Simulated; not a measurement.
**Tl2B: from a guess to a relaxed structure**

Aim: relax a trial structure of Tl2B and see where it ends.

Method: DFT PBE, scalar-relativistic, plane waves, PAW.

## Step 1: The starting structure

It takes space group P-43m (No. 215, cubic). The conventional cell has a = 5.598 Å, b = 5.598 Å, c = 5.598 Å, α = 90.00°, β = 90.00°, γ = 90.00°. Tl (site symmetry 3m) is surrounded by 2 B at 2.29 to 2.56 Å. B (site symmetry -43m) is surrounded by 4 Tl at 2.56 Å. B (site symmetry -43m) has 4 Tl at 2.29 Å in its first shell of neighbours.

Coordinates:

```cif
data_structure
_symmetry_space_group_name_H-M 'P-43m'
_symmetry_Int_Tables_number 215
_cell_length_a 5.5981
_cell_length_b 5.5981
_cell_length_c 5.5981
_cell_angle_alpha 90.000
_cell_angle_beta 90.000
_cell_angle_gamma 90.000
_cell_volume 175.44
loop_
_atom_site_label
_atom_site_type_symbol
_atom_site_symmetry_multiplicity
_atom_site_Wyckoff_symbol
_atom_site_fract_x
_atom_site_fract_y
_atom_site_fract_z
_atom_site_occupancy
Tl1 Tl 4 e 0.23625 0.23625 0.23625 1
B1 B 1 b 0.50000 0.50000 0.50000 1
B2 B 1 a 0.00000 0.00000 0.00000 1
```

A structure generator made this guess: random cell by space group and Wyckoff sites (P-43m, No. 215). Lengths come from tabulated atomic sizes and are only a guess.

## Step 2: Probe: one point on a coarse mesh

input.yaml reads:

```yaml
crystal:
  lattice:
    - [5.59810931, 0.0, 0.0]
    - [0.0, 5.59810931, 0.0]
    - [0.0, 0.0, 5.59810931]
  atoms:
    - { symbol: Tl, position: [0.23625421, 0.23625421, 0.23625421] }
    - { symbol: Tl, position: [0.76374579, 0.76374579, 0.23625421] }
    - { symbol: Tl, position: [0.76374579, 0.23625421, 0.76374579] }
    - { symbol: Tl, position: [0.23625421, 0.76374579, 0.76374579] }
    - { symbol: B, position: [0.5, 0.5, 0.5] }
    - { symbol: B, position: [0.0, 0.0, 0.0] }
basis:
  ecutwfc: 420
kpoints:
  mp_grid: { grid: [4, 4, 4] }
hamiltonian:
  xc: pbe
scf:
  occupations: { method: gaussian, width: 0.1 }
  lower_state_search: "off"
output:
  forces: true
  stress: true
  eigenvalues: true
```

Run with:

```
$ dft run input.yaml --threads 1 --pin off --max-ram 2560MiB --backend cpu --events-out ev --progress --plain --runs-dir out
```

What it wrote (excerpt; [...] marks lines left out):

```text
[...]
SCF converged after 8 iterations
Free energy (F): -46082.567340 eV
[...]
E sigma→0 (E₀):  -46082.557421 eV
Entropy (-TS):   -0.019837 eV (-3.306 meV/atom)
Fermi energy:    6.839620 eV
[...]
--- Forces (eV/Å), atoms counted from 1 ---
  atom   1  Tl     0.69900878     0.69900878     0.69900878
  atom   2  Tl    -0.69900878    -0.69900878     0.69900878
  atom   3  Tl    -0.69900878     0.69900878    -0.69900878
  atom   4  Tl     0.69900878    -0.69900878    -0.69900878
  atom   5  B      0.00000000    -0.00000000    -0.00000000
  atom   6  B     -0.00000000    -0.00000000    -0.00000000
[...]
--- Stress (GPa, compression-positive) ---
       -4.014873       0.000000       0.000000
        0.000000      -4.014873      -0.000000
        0.000000      -0.000000      -4.014873
  P = ⅓ Tr σ = -4.0149 GPa (-40.149 kbar)
--- Band table (eV; the first three rows and the last of 10) ---
[...]
```

Wall time 2.4 s (1 thread of Intel Xeon 6975P-C (Granite Rapids), shared host); peak memory 0.42 GiB.

The probe gives pressure -4.0 GPa, largest force 1.21 eV/Å, gap on this mesh none (metal). A cheap, loose relaxation comes first.

## Step 3: Rough relaxation on the coarse mesh

input.yaml: that of step 2 with these lines changed.

```diff
@@ -25 +25,6 @@
   eigenvalues: true
+relax:
+  adjacent_minimum: "off"
+  f_tol: 0.04
+  max_steps: 70
+  cell: { stress_tol: 0.4 }
```

Run with:

```
$ dft run input.yaml --threads 1 --pin off --max-ram 2560MiB --backend cpu --events-out ev --progress --plain --runs-dir out
```

What it wrote:

```text
Warning: RAYON_NUM_THREADS=1 ignored (pool sized by the plan → 1); use --threads N
Engine: dft, x86_64-unknown-linux-gnu
Pseudopotentials: kind: paw
Pseudopotential: Tl, paw, valence charge 13, recommended cutoff 420 eV (normal), Tl.paw
Pseudopotential: B, paw, valence charge 3, recommended cutoff 420 eV (normal), B.paw
Functional definition: PBE
  parameter kappa = 0.804
  parameter beta = 0.06672455060314922
  exchange = pbe_x(kappa = kappa, mu = beta*pi^2/3)
  correlation = pbe_c(beta = beta)
Crystal: 6 atoms, lattice volume = 175.438 Å³
Basis set: ecut = 420 eV, 3407 PW (Γ), exchange–correlation on 80×80×80 points (8 copies of the dense FFT grid, shifted against one another)
Bands: 35, of which v1, the nominal top of the filled ones, is band 29 counted from 1 (28 counted from 0)
Symmetry: 24 space group operations
Space group: P-43m (ITA 215), of the structure as read, at distance tolerance 5.6e-5 Å
k-points: 10 of 64 (time reversal used)
Non-local potential: Tl, projectors of the file, l = 0: 2, l = 1: 2, l = 2: 2, l = 3: 1
Non-local potential: B, projectors of the file, l = 0: 2, l = 1: 2, l = 2: 1
PAW form: soft (Blöchl's): semilocal exchange-correlation on the pseudo side does not see the compensation charge
PAW one-centre angular grid: Tl, 590 points (default); XC on 64 Gauss nodes
PAW one-centre angular grid: B, 110 points (default); XC on 64 Gauss nodes
Initial density: superposition of atomic densities (neutral atoms: chi_scale 0, normalization atom), corrected by the library's trained network
Initial wavefunctions: pseudopotential atomic-orbital guess
Functional: x = pbe(κ = 0.804, μ = 0.2195149727645171), c = pbe(β = 0.06672455060314922)
SCF iter   1: F=—  HF=-46082.562163 eV  |F-HF|=—  |Δ(HF+E_count)|=         —  Δρ=2.39e-3  dr2=1.50e-2  ethr=1.77e-3  ⟨swp⟩=6.0  Hψ=1309  notcnv=0
preconditioner: auto → Resta (q_TF=auto, 2.269 Å⁻¹)  ε∞=4.6  [insulator: Δε(μ)=0.259 eV  Ē_g=11.199 eV  σ=0.100 eV  W_gap=0.51  n_scr=32 (ndim 8)  ℏωp=21.4 eV  f_vac=0.002  D(μ)=3.97/eV (n_scr^D=26)  ε∞_Penn≈4.6]
SCF iter   2: F=—  HF=-46082.565569 eV  |F-HF|=—  |Δ(HF+E_count)|=   3.41e-3  Δρ=1.35e-3  dr2=2.72e-3  ethr=2.58e-5  ⟨swp⟩=2.6  Hψ=728  notcnv=0
preconditioner: auto → Kerker (q_TF=auto, 2.269 Å⁻¹)  [metal: Δε(μ)=0.040 eV  Ē_g=11.210 eV  σ=0.100 eV  W_gap=0.21  n_scr=32 (ndim 8)  ℏωp=21.4 eV  f_vac=0.001  D(μ)=3.97/eV (n_scr^D=26)]
SCF iter   3: F=—  HF=-46082.566873 eV  |F-HF|=—  |Δ(HF+E_count)|=   1.30e-3  Δρ=6.22e-4  dr2=6.33e-4  ethr=4.68e-6  ⟨swp⟩=2.0  Hψ=421  notcnv=0
SCF iter   4: F=—  HF=-46082.567336 eV  |F-HF|=—  |Δ(HF+E_count)|=   4.63e-4  Δρ=1.59e-4  dr2=7.95e-5  ethr=1.09e-6  ⟨swp⟩=2.0  Hψ=429  notcnv=0
SCF iter   5: F=—  HF=-46082.567332 eV  |F-HF|=—  |Δ(HF+E_count)|=   4.19e-6  Δρ=6.31e-5  dr2=1.37e-5  ethr=1.37e-7  ⟨swp⟩=3.0  Hψ=646  notcnv=0
SCF iter   6: F=—  HF=-46082.567339 eV  |F-HF|=—  |Δ(HF+E_count)|=   6.29e-6  Δρ=1.74e-5  dr2=1.10e-6  ethr=2.36e-8  ⟨swp⟩=2.0  Hψ=432  notcnv=0
SCF iter   7: F=—  HF=-46082.567339 eV  |F-HF|=—  |Δ(HF+E_count)|=   8.70e-7  Δρ=6.56e-6  dr2=2.03e-7  ethr=1.89e-9  ⟨swp⟩=2.0  Hψ=435  notcnv=0
SCF iter   8: F=-46082.567340 eV  HF=-46082.567339 eV  |F-HF|=5.49e-9  |Δ(HF+E_count)|=   1.08e-7  Δρ=2.47e-6  dr2=1.52e-8  ethr=1.72e-10  ⟨swp⟩=8.1  Hψ=1365  notcnv=0
SCF 1 converged in 8 iterations: F = -46082.567340 eV  dr2 = 1.52e-8
relax step   1: F+E_penalty+E_count = -46082.56733950 eV  Δ(F+E_penalty+E_count) = +0.000e0 eV  max|allowed force component| = 6.990e-1 eV/Å  Δτ_max = 0.0000 Å  P = -4.015 GPa  Ω = 175.438 Å³  (8 SCF iters, dr2 threshold 1.00e-7 eV, accepted)
Crystal: 6 atoms, lattice volume = 151.240 Å³
Basis set: ecut = 420 eV, 2945 PW (Γ), exchange–correlation on 80×80×80 points (8 copies of the dense FFT grid, shifted against one another)
Initial density: handed on by an earlier stage of this run
Initial wavefunctions: those handed on with the density
iter 1 solved again at ethr=1.91e-3 eV; its pass at ethr=3.10e-3 eV (dr2=1.11e0 eV) is discarded
SCF iter   1: F=—  HF=-46083.593767 eV  |F-HF|=—  |Δ(HF+E_count)|=         —  Δρ=2.14e-2  dr2=1.12e0  ethr=1.91e-3  ⟨swp⟩=1.0  Hψ=2161  notcnv=0
preconditioner: auto → Kerker (q_TF=auto, 2.326 Å⁻¹)  [metal: Δε(μ)=0.070 eV  Ē_g=11.535 eV  σ=0.100 eV  W_gap=0.37  n_scr=26 (ndim 8)  ℏωp=23.0 eV  f_vac=0.000  D(μ)=2.28/eV (n_scr^D=6)]
SCF iter   2: F=—  HF=-46083.365314 eV  |F-HF|=—  |Δ(HF+E_count)|=   2.28e-1  Δρ=8.22e-3  dr2=1.22e-1  ethr=1.91e-3  ⟨swp⟩=3.0  Hψ=484  notcnv=0
SCF iter   3: F=—  HF=-46083.336056 eV  |F-HF|=—  |Δ(HF+E_count)|=   2.93e-2  Δρ=2.44e-3  dr2=9.18e-3  ethr=2.10e-4  ⟨swp⟩=2.0  Hψ=517  notcnv=0  defer=4
SCF iter   4: F=—  HF=-46083.334701 eV  |F-HF|=—  |Δ(HF+E_count)|=   1.36e-3  Δρ=4.44e-4  dr2=5.14e-4  ethr=1.58e-5  ⟨swp⟩=2.4  Hψ=589  notcnv=0  defer=4
SCF iter   5: F=—  HF=-46083.334752 eV  |F-HF|=—  |Δ(HF+E_count)|=   5.09e-5  Δρ=1.25e-4  dr2=2.68e-5  ethr=8.87e-7  ⟨swp⟩=2.3  Hψ=464  notcnv=0  defer=4
SCF iter   6: F=—  HF=-46083.334764 eV  |F-HF|=—  |Δ(HF+E_count)|=   1.20e-5  Δρ=3.18e-5  dr2=1.57e-6  ethr=4.62e-8  ⟨swp⟩=3.0  Hψ=636  notcnv=0  defer=4
SCF iter   7: F=-46083.334764 eV  HF=-46083.334764 eV  |F-HF|=4.29e-8  |Δ(HF+E_count)|=   3.35e-7  Δρ=7.49e-6  dr2=1.03e-7  ethr=1.03e-9  ⟨swp⟩=9.1  Hψ=1684  notcnv=0
SCF 2 converged in 7 iterations: F = -46083.334764 eV  dr2 = 1.03e-7
relax step   2: F+E_penalty+E_count = -46083.33476405 eV  Δ(F+E_penalty+E_count) = -7.674e-1 eV  max|allowed force component| = 3.669e-1 eV/Å  Δτ_max = 0.1807 Å  P = -0.931 GPa  Ω = 151.240 Å³  energy of the carried Pulay correction = +8.804e-3 eV  (7 SCF iters, dr2 threshold 6.00e-7 eV, accepted)
Crystal: 6 atoms, lattice volume = 145.019 Å³
Basis set: ecut = 420 eV, 2897 PW (Γ), exchange–correlation on 80×80×80 points (8 copies of the dense FFT grid, shifted against one another)
iter 1 solved again at ethr=2.46e-4 eV; its pass at ethr=3.10e-3 eV (dr2=1.43e-1 eV) is discarded
SCF iter   1: F=—  HF=-46083.427411 eV  |F-HF|=—  |Δ(HF+E_count)|=         —  Δρ=7.96e-3  dr2=1.41e-1  ethr=2.46e-4  ⟨swp⟩=1.4  Hψ=1830  notcnv=0
preconditioner: auto → Kerker (q_TF=auto, 2.342 Å⁻¹)  [metal: Δε(μ)=0.054 eV  Ē_g=11.797 eV  σ=0.100 eV  W_gap=0.29  n_scr=26 (ndim 8)  ℏωp=23.5 eV  f_vac=0.000  D(μ)=2.70/eV (n_scr^D=18)]
SCF iter   2: F=—  HF=-46083.399190 eV  |F-HF|=—  |Δ(HF+E_count)|=   2.82e-2  Δρ=3.18e-3  dr2=1.66e-2  ethr=2.43e-4  ⟨swp⟩=2.1  Hψ=445  notcnv=0
SCF iter   3: F=—  HF=-46083.395744 eV  |F-HF|=—  |Δ(HF+E_count)|=   3.45e-3  Δρ=7.75e-4  dr2=6.99e-4  ethr=2.86e-5  ⟨swp⟩=2.0  Hψ=441  notcnv=0
SCF iter   4: F=—  HF=-46083.395743 eV  |F-HF|=—  |Δ(HF+E_count)|=   1.11e-6  Δρ=1.30e-4  dr2=3.28e-5  ethr=1.20e-6  ⟨swp⟩=2.6  Hψ=648  notcnv=0
SCF iter   5: F=—  HF=-46083.395770 eV  |F-HF|=—  |Δ(HF+E_count)|=   2.74e-5  Δρ=4.51e-5  dr2=3.80e-6  ethr=5.66e-8  ⟨swp⟩=2.7  Hψ=594  notcnv=0
SCF iter   6: F=-46083.395772 eV  HF=-46083.395772 eV  |F-HF|=3.27e-9  |Δ(HF+E_count)|=   1.91e-6  Δρ=1.17e-5  dr2=2.29e-7  ethr=1.03e-9  ⟨swp⟩=8.2  Hψ=1645  notcnv=0
SCF 3 converged in 6 iterations: F = -46083.395772 eV  dr2 = 2.29e-7
relax step   3: F+E_penalty+E_count = -46083.39577201 eV  Δ(F+E_penalty+E_count) = -6.101e-2 eV  max|allowed force component| = 1.130e-1 eV/Å  Δτ_max = 0.0608 Å  P = +0.800 GPa  Ω = 145.019 Å³  energy of the carried Pulay correction = +1.128e-2 eV  (6 SCF iters, dr2 threshold 6.00e-7 eV, accepted)
Crystal: 6 atoms, lattice volume = 147.497 Å³
iter 1 solved again at ethr=2.21e-5 eV; its pass at ethr=3.10e-3 eV (dr2=1.28e-2 eV) is discarded
SCF iter   1: F=—  HF=-46083.408801 eV  |F-HF|=—  |Δ(HF+E_count)|=         —  Δρ=2.21e-3  dr2=1.26e-2  ethr=2.21e-5  ⟨swp⟩=1.0  Hψ=1727  notcnv=0
preconditioner: auto → Resta (q_TF=auto, 2.335 Å⁻¹)  ε∞=4.9  [insulator: Δε(μ)=0.122 eV  Ē_g=11.801 eV  σ=0.100 eV  W_gap=0.52  n_scr=26 (ndim 8)  ℏωp=23.3 eV  f_vac=0.000  D(μ)=3.21/eV (n_scr^D=18)  ε∞_Penn≈4.9]
SCF iter   2: F=—  HF=-46083.405808 eV  |F-HF|=—  |Δ(HF+E_count)|=   2.99e-3  Δρ=6.66e-4  dr2=7.39e-4  ethr=2.17e-5  ⟨swp⟩=2.0  Hψ=409  notcnv=0
SCF iter   3: F=—  HF=-46083.405673 eV  |F-HF|=—  |Δ(HF+E_count)|=   1.35e-4  Δρ=2.92e-4  dr2=7.45e-5  ethr=1.27e-6  ⟨swp⟩=2.1  Hψ=509  notcnv=0
SCF iter   4: F=—  HF=-46083.405682 eV  |F-HF|=—  |Δ(HF+E_count)|=   8.49e-6  Δρ=9.47e-5  dr2=9.99e-6  ethr=1.28e-7  ⟨swp⟩=2.3  Hψ=468  notcnv=0
SCF iter   5: F=-46083.405685 eV  HF=-46083.405684 eV  |F-HF|=2.93e-7  |Δ(HF+E_count)|=   2.87e-6  Δρ=1.66e-5  dr2=5.68e-7  ethr=1.03e-9  ⟨swp⟩=5.5  Hψ=1626  notcnv=0
SCF 4 converged in 5 iterations: F = -46083.405685 eV  dr2 = 5.68e-7
relax step   4: F+E_penalty+E_count = -46083.40568469 eV  Δ(F+E_penalty+E_count) = -9.913e-3 eV  max|allowed force component| = 7.857e-4 eV/Å  Δτ_max = 0.0132 Å  P = +0.001 GPa  Ω = 147.497 Å³  energy of the carried Pulay correction = +1.028e-2 eV  (5 SCF iters, dr2 threshold 6.00e-7 eV, accepted)
Basis set: ecut = 420 eV, 2897 PW (Γ), exchange–correlation on 72×72×72 points (8 copies of the dense FFT grid, shifted against one another)
Initial wavefunctions: pseudopotential atomic-orbital guess (no wavefunctions were taken with the density)
iter 1 solved again at ethr=1.79e-7 eV; its pass at ethr=3.10e-3 eV (dr2=1.04e-4 eV) is discarded
SCF iter   1: F=—  HF=-46083.398102 eV  |F-HF|=—  |Δ(HF+E_count)|=         —  Δρ=2.57e-4  dr2=1.55e-5  ethr=1.79e-7  ⟨swp⟩=3.4  Hψ=2348  notcnv=0
preconditioner: auto → Resta (q_TF=auto, 2.335 Å⁻¹)  ε∞=4.9  [insulator: Δε(μ)=0.132 eV  Ē_g=11.781 eV  σ=0.100 eV  W_gap=0.56  n_scr=26 (ndim 8)  ℏωp=23.3 eV  f_vac=0.000  D(μ)=3.03/eV (n_scr^D=18)  ε∞_Penn≈4.9]
SCF iter   2: F=—  HF=-46083.398146 eV  |F-HF|=—  |Δ(HF+E_count)|=   4.44e-5  Δρ=1.33e-4  dr2=3.66e-6  ethr=2.66e-8  ⟨swp⟩=2.1  Hψ=644  notcnv=0
SCF iter   3: F=—  HF=-46083.398154 eV  |F-HF|=—  |Δ(HF+E_count)|=   8.10e-6  Δρ=2.05e-5  dr2=1.52e-7  ethr=6.30e-9  ⟨swp⟩=2.7  Hψ=654  notcnv=0
SCF iter   4: F=—  HF=-46083.398155 eV  |F-HF|=—  |Δ(HF+E_count)|=   3.22e-7  Δρ=2.51e-6  dr2=1.47e-8  ethr=2.62e-10  ⟨swp⟩=2.8  Hψ=604  notcnv=0
SCF iter   5: F=—  HF=-46083.398155 eV  |F-HF|=—  |Δ(HF+E_count)|=   5.30e-9  Δρ=1.28e-6  dr2=5.14e-9  ethr=6.62e-12  ⟨swp⟩=7.0  Hψ=1557  notcnv=0
SCF iter   6: F=-46083.398155 eV  HF=-46083.398155 eV  |F-HF|=4.73e-10  |Δ(HF+E_count)|=   1.40e-9  Δρ=5.59e-7  dr2=1.05e-9  ethr=6.62e-12  ⟨swp⟩=4.1  Hψ=1050  notcnv=0
SCF 5 converged in 6 iterations: F = -46083.398155 eV  dr2 = 1.05e-9
relax step   5: F+E_penalty+E_count = -46083.39815459 eV  Δ(F+E_penalty+E_count) = +7.530e-3 eV  max|allowed force component| = 7.944e-4 eV/Å  Δτ_max = 0.0000 Å  P = -0.038 GPa  Ω = 147.497 Å³  stress off target by 3.79e-2 GPa  SCF on the basis re-selected at this cell (its energy is not comparable with the rows above)  (6 SCF iters)
basis re-selected at this cell: Δ(F+E_penalty+E_count) = +7.530e-3 eV, ΔP = -0.039 GPa vs the last step (what re-selecting the basis moved, of the pressure what is left beyond the Pulay correction that the steps carried, after the strain that the cell walked since its last selection, with what the two solves' SCF thresholds leave and, on support functions, any second-order correction that the steps lacked; it is no measure of the basis error at this ecutwfc). The dense FFT grid was sized anew with the basis: this SCF ran on 36×36×36 points, the steps before it on 40×40×40, so part of this shift can come from that change (see relax.cell in the input reference). This SCF's stress stands 3.79e-2 GPa from its target on what of the cell is left free (relax.cell.stress_tol is 4.00e-1 GPa) and its largest allowed force component is 7.94e-4 eV/Å (relax.f_tol is 4.00e-2 eV/Å): within both
SCF converged after 6 iterations
Free energy (F): -46083.398155 eV
Harris-Foulkes:  -46083.398155 eV  (|F-HF|=4.73e-10)
Internal energy: -46083.383027 eV  (E = F + TS)
E sigma→0 (E₀):  -46083.390591 eV
Entropy (-TS):   -0.015128 eV (-2.521 meV/atom)
Fermi energy:    8.792908 eV
--- Per-component energies (eV) ---
  E_band       = -53.192629
  E_kinetic    = 1424.280211
  E_local      = -4005.564431  (includes V_loc(G=0)·N_el)
  E_nonlocal   = 1291.235188
  E_hartree    = 1489.106001
  E_xc         = -980.927905
  E_vxc        = -637.525152  (∫ρ·V_xc dr)
  E_paw        = -40818.330767  (= ΣΔE_a)
  E_vpaw       = -1103.830547  (= ΣTr[D̂ρ^β])
  E_aug_tail   = 0.000133  (compensation charges beyond the density's cutoff)
  E_ewald      = -4483.181458
  E_smearing   = -0.015128  (= −TS)
  E_closure    = -0.000000  (closes the sum)
  Σ components = -46083.398155   (vs F -46083.398155, Δ=0.00e0)
--- Forces (eV/Å), atoms counted from 1 ---
  atom   1  Tl     0.00079444     0.00079444     0.00079444
  atom   2  Tl    -0.00079444    -0.00079444     0.00079444
  atom   3  Tl    -0.00079444     0.00079444    -0.00079444
  atom   4  Tl     0.00079444    -0.00079444    -0.00079444
  atom   5  B      0.00000000    -0.00000000     0.00000000
  atom   6  B     -0.00000000     0.00000000    -0.00000000
  max |Σ_I F_I| component: 1.88e-17 eV/Å
--- Stress (GPa, compression-positive) ---
       -0.037929       0.000000       0.000000
        0.000000      -0.037929      -0.000000
        0.000000      -0.000000      -0.037929
  P = ⅓ Tr σ = -0.0379 GPa (-0.379 kbar)
--- Band table (eV; the first three rows and the last of 10) ---
  k-point 0: bands = ["-4.2889", "-3.4866", "-3.4866", "-3.4866", "-3.3087", "-3.3087", "-3.2220", "-3.2220", "-3.2220", "-2.9977", "-2.9977", "-2.9309", "-2.9309", "-2.9309", "-2.8651", "-2.8651", "-2.8651", "-2.8177", "-2.8177", "-2.8177", "-1.3966", "1.3911", "3.1125", "3.1125", "3.1125", "6.9937", "6.9937", "6.9937", "7.1044", "7.1044", "9.4597", "11.8833", "11.8833", "11.8833", "12.8176"]
  k-point 1: bands = ["-4.1645", "-3.5717", "-3.4291", "-3.4291", "-3.2743", "-3.2449", "-3.2040", "-3.1964", "-3.1964", "-3.0306", "-3.0301", "-2.9784", "-2.9591", "-2.9591", "-2.9019", "-2.9019", "-2.9006", "-2.8830", "-2.8387", "-2.8387", "-1.1277", "0.8037", "3.1294", "3.1294", "3.3407", "5.9479", "7.0208", "7.0208", "7.5558", "8.4694", "10.4648", "10.6057", "11.1674", "11.1674", "12.6927"]
  k-point 2: bands = ["-3.8590", "-3.8587", "-3.3485", "-3.3485", "-3.1808", "-3.1808", "-3.1795", "-3.1795", "-3.1184", "-3.1183", "-3.0808", "-3.0808", "-2.9939", "-2.9939", "-2.9528", "-2.9528", "-2.9315", "-2.9315", "-2.8522", "-2.8522", "-0.3265", "-0.3260", "3.1475", "3.1475", "4.4218", "4.4222", "7.0226", "7.0226", "8.8148", "8.8152", "11.2059", "11.2059", "11.2546", "11.2546", "11.8596"]
  k-point 9: bands = ["-4.2715", "-3.4647", "-3.4647", "-3.4647", "-3.1947", "-3.1947", "-3.1947", "-3.1424", "-3.1424", "-3.1176", "-3.1176", "-3.1176", "-2.9397", "-2.9397", "-2.9397", "-2.8595", "-2.8595", "-2.8457", "-2.8457", "-2.8457", "0.9382", "1.1209", "2.1427", "2.1427", "2.1427", "5.0093", "5.0093", "5.0093", "10.2757", "10.2757", "10.2757", "11.8782", "12.8716", "12.8716", "12.8716"]
--- Relaxed structure (4 steps of the walk, 4 accepted, 1 SCFs on fresh bases) ---
  F+E_penalty+E_count = -46083.39815459 eV   max|allowed force component| = 7.944e-4 eV/Å   (the final SCF, on the basis selected at the relaxed cell)
  cell:  # Å, volume = 147.4974 Å³
    - [5.2835774758078315, 2.5679065925163143e-34, 4.333339502510995e-33]
    - [7.703719777548943e-34, 5.2835774758078315, -1.1555608389926272e-33]
    - [4.333339502510995e-33, -1.1555608389926272e-33, 5.2835774758078315]
  atoms:
    - { symbol: Tl, position: [0.24998970541171212, 0.24998970541171212, 0.24998970541171212] }
    - { symbol: Tl, position: [0.7500102945882878, 0.7500102945882878, 0.24998970541171212] }
    - { symbol: Tl, position: [0.7500102945882878, 0.24998970541171212, 0.7500102945882878] }
    - { symbol: Tl, position: [0.24998970541171212, 0.7500102945882878, 0.7500102945882878] }
    - { symbol: B, position: [0.5, 0.5, 0.5] }
    - { symbol: B, position: [1.0329222361307121e-18, 2.0658444722614212e-19, -1.652675577809139e-18] }
```

It took 12 s on 1 thread of Intel Xeon 6975P-C (Granite Rapids), shared host; peak memory 0.44 GiB.

Relaxation path:

```
step  energy from step 1 (eV/cell)  largest force component (eV/Å)  pressure (GPa)  volume (Å³)
   1                        0.0000                          0.6990           -4.01       175.44
   2                       -0.7674                          0.3669           -0.93       151.24
   3                       -0.8284                          0.1130            0.80       145.02
   4                       -0.8383                          0.0008            0.00       147.50
   5                       -0.8308                          0.0008           -0.04       147.50
```

Step 1 is the start. Step 5 repeats the geometry before it on a plane-wave basis chosen anew for that cell, so its energy need not be comparable with the rows above.

|  | before | after | change |
| --- | --- | --- | --- |
| a (Å) | 5.598 | 5.284 | -5.6 % |
| b (Å) | 5.598 | 5.284 | -5.6 % |
| c (Å) | 5.598 | 5.284 | -5.6 % |
| volume (Å³/atom) | 29.24 | 24.58 | -15.9 % |
| shortest distance (Å) | 2.291 | 2.288 | -0.1 % |
| space group (0.01 Å) | P-43m | Pn-3m | changed |

(Part 1 of 2 ends here.)
